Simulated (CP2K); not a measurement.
MoSe:

```
Mo Se
1.0
     4.09115    0.00000    0.00000
     2.04557    3.54304    0.00000
     2.04557    1.18101    3.34041
Mo Se
1 1
Direct
  0.00000 0.00000 0.00000
  0.50000 0.50000 0.50000
```

The cell was built by a generator and needn't be a form met in nature.

- Program: CP2K 2026.2
- Task: relaxation of cell and atoms
- Functional: PBE
- Dispersion: D2
- Potentials or basis: POTENTIAL_UZH Mo GTH-PBE-q14, Se GTH-PBE-q6; DZVP-MOLOPT-PBE-GTH basis
- Density cutoff: 6123 eV
- k mesh: 6 × 6 × 6
- Occupations: fermi-dirac, width 0.05 eV
- Spin: no spin polarisation

At the start: pressure -22.0 GPa; volume 24.21 Å³/atom.

**Question.** Where does the relaxation end?

**Answer.** Over 8 steps the energy falls by 680.1 meV/atom and the volume is 17.36 Å³/atom (-28.3 %); space group C2/m (No. 12, to 0.05 Å).

Step by step:
```
step  energy change (eV)  largest force (eV/Å)  volume (Å³)
   1              0.0000                0.0000        48.42
   2             -0.1034                0.0000        47.66
   3             -1.1363                0.0000        39.07
   4             -1.2051                0.0000        31.56
   5             -1.3492                0.0000        35.49
   6             -1.3595                0.0000        34.85
   7             -1.3602                0.0000        34.72
   8             -1.3602                0.0000        34.72
```

Final structure:
```xyz
2
Lattice="3.7556 0.0000 0.0000 2.0448 3.1556 0.0000 2.0448 1.1802 2.9295" Properties=species:S:1:pos:R:3 pbc="T T T"
Mo    0.0000    0.0000    0.0000
Se    3.9227    2.1679    1.4648
```

Caveat: the volume moved by over 15 % at a fixed basis, so the end points are rough; the basis of atomic orbitals isn't converged, which shifts pressures, moduli and gaps; the run breaks the cell's symmetry a little; pairwise dispersion overbinds metals, which lowers pressure and volume.

Time and hardware: the PBE+D2 cell relaxation behind this (2 atoms in its input) took 3.4 min (wall time) on one thread of Intel Xeon 6975P-C (Granite Rapids). Launch command: `OMP_NUM_THREADS=1 cp2k.psmp -i mose_vcrelax.inp -o mose_vcrelax.out`. The host was shared, so the time is rough.
